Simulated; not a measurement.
# Ta16F: the cost of one run

Method: DFT PBE, scalar-relativistic, plane waves, PAW.

3 further runs of the same task are left out: 3 set aside as unsound or not needed. Runs told in other sessions of the task aren't counted.

**1. The structure to begin with**

Symmetry: P4mm, No. 99, tetragonal system. The conventional cell has a = 6.638 Å, b = 6.638 Å, c = 20.300 Å, α = 90.00°, β = 90.00°, γ = 90.00°. Around Ta (site symmetry m) lie 4 Ta at 2.87 Å. Ta (site symmetry 4mm) is surrounded by 9 Ta at 2.87 to 3.14 Å. Around Ta (site symmetry 2mm) lie 9 Ta at 2.87 to 3.14 Å. Around Ta (site symmetry m) lie 8 Ta at 2.78 to 2.87 Å. Ta (site symmetry 4mm) has 1 F at 1.93 Å in its first shell of neighbours. Around Ta (site symmetry 2mm) lie 5 Ta at 2.78 to 3.14 Å. Ta (site symmetry 4mm) is surrounded by 5 Ta at 2.78 to 3.14 Å. Only part of the 9 independent sites is listed.

Coordinates:

```cif
data_structure
_symmetry_space_group_name_H-M 'P 1'
_symmetry_Int_Tables_number 1
_cell_length_a 6.6379
_cell_length_b 6.6379
_cell_length_c 20.2997
_cell_angle_alpha 90.000
_cell_angle_beta 90.000
_cell_angle_gamma 90.000
_cell_volume 894.45
loop_
_atom_site_label
_atom_site_type_symbol
_atom_site_fract_x
_atom_site_fract_y
_atom_site_fract_z
_atom_site_occupancy
Ta1 Ta 0.25000 0.25000 0.19705 1
Ta2 Ta 0.25000 0.75000 0.19705 1
Ta3 Ta 0.75000 0.25000 0.19705 1
Ta4 Ta 0.75000 0.75000 0.19705 1
Ta5 Ta 0.00000 0.00000 0.27880 1
Ta6 Ta 0.00000 0.50000 0.27880 1
Ta7 Ta 0.50000 0.00000 0.27880 1
Ta8 Ta 0.50000 0.50000 0.27880 1
Ta9 Ta 0.25000 0.25000 0.35991 1
Ta10 Ta 0.25000 0.75000 0.35991 1
Ta11 Ta 0.75000 0.25000 0.35991 1
Ta12 Ta 0.75000 0.75000 0.35991 1
Ta13 Ta 0.00000 0.00000 0.43349 1
Ta14 Ta 0.00000 0.50000 0.43349 1
Ta15 Ta 0.50000 0.00000 0.43349 1
Ta16 Ta 0.50000 0.50000 0.43349 1
F1 F 0.00000 0.00000 0.52842 1
```

This is the geometry at the first point of the grid.

**3. The grid**

Atoms count from 1 in the order of the input.

F is moved over the surface cell; relaxed at each place: the height of the adsorbate's atoms; substrate rigid; the origin of the map has the adsorbate above Ta13.

- position of F17 along the first surface vector, from above Ta13: 8 values from 0.000 to 0.875, periodic
- position of F17 along the second surface vector, from above Ta13: 8 values from 0.000 to 0.875, periodic

Relaxed at each point: the height of the adsorbate's atoms; substrate rigid. Points are written as (first, second).

The two vectors of the plane (Å): (3.319, 0.000, 0.000); (0.000, 3.319, 0.000).

(The set-up runs are not shown.)

**4. The run at (2/8, 4/8) of the map's two axes**

Input file input.yaml:

```yaml
crystal:
  lattice:
    - [6.6379342675, 0.0, 0.0]
    - [0.0, 6.6379342675, 0.0]
    - [0.0, 0.0, 20.2996559605]
  atoms:
    - { symbol: Ta, position: [0.25, 0.25, 0.1970476745] }
    - { symbol: Ta, position: [0.25, 0.75, 0.1970476745] }
    - { symbol: Ta, position: [0.75, 0.25, 0.1970476745] }
    - { symbol: Ta, position: [0.75, 0.75, 0.1970476745] }
    - { symbol: Ta, position: [0.0, 0.0, 0.2787970189] }
    - { symbol: Ta, position: [0.0, 0.5, 0.2787970189] }
    - { symbol: Ta, position: [0.5, 0.0, 0.2787970189] }
    - { symbol: Ta, position: [0.5, 0.5, 0.2787970189] }
    - { symbol: Ta, position: [0.25, 0.25, 0.3599139072] }
    - { symbol: Ta, position: [0.25, 0.75, 0.3599139072] }
    - { symbol: Ta, position: [0.75, 0.25, 0.3599139072] }
    - { symbol: Ta, position: [0.75, 0.75, 0.3599139072] }
    - { symbol: Ta, position: [0.0, 0.0, 0.4334879358] }
    - { symbol: Ta, position: [0.0, 0.5, 0.4334879358] }
    - { symbol: Ta, position: [0.5, 0.0, 0.4334879358] }
    - { symbol: Ta, position: [0.5, 0.5, 0.4334879358] }
    - { symbol: F, position: [0.125, 0.25, 0.4943896251] }
basis:
  ecutwfc: 420
kpoints:
  mp_grid: { grid: [4, 4, 1] }
hamiltonian:
  xc: pbe
  pseudopotentials: { kind: paw, paw: { folder: soft_1 } }
scf:
  occupations: { method: gaussian, width: 0.1 }
output:
  forces: true
  eigenvalues: true
relax:
  adjacent_minimum: "off"
  f_tol: 0.025
  max_steps: 16
  constraints:
    - { sites: [0, 1, 2, 3, 4, 5, 6, 7, 8, 9, 10, 11, 12, 13, 14, 15] }
    - { sites: [16], fix: xy }
efield:
  axis: 3
  dipole_correction: true
  ramp_width: 0.04
```

On the command line:

```
$ dft run input.yaml --threads 4 --pin off --max-ram 12288MiB --backend cpu --events-out ev --progress --plain --runs-dir out
```

**Question.** How long does this run take on 4 threads of Intel Xeon Platinum 8488C (Sapphire Rapids), shared host, and how much memory does it need?

About 84 s, with a peak of 2.6 GiB.
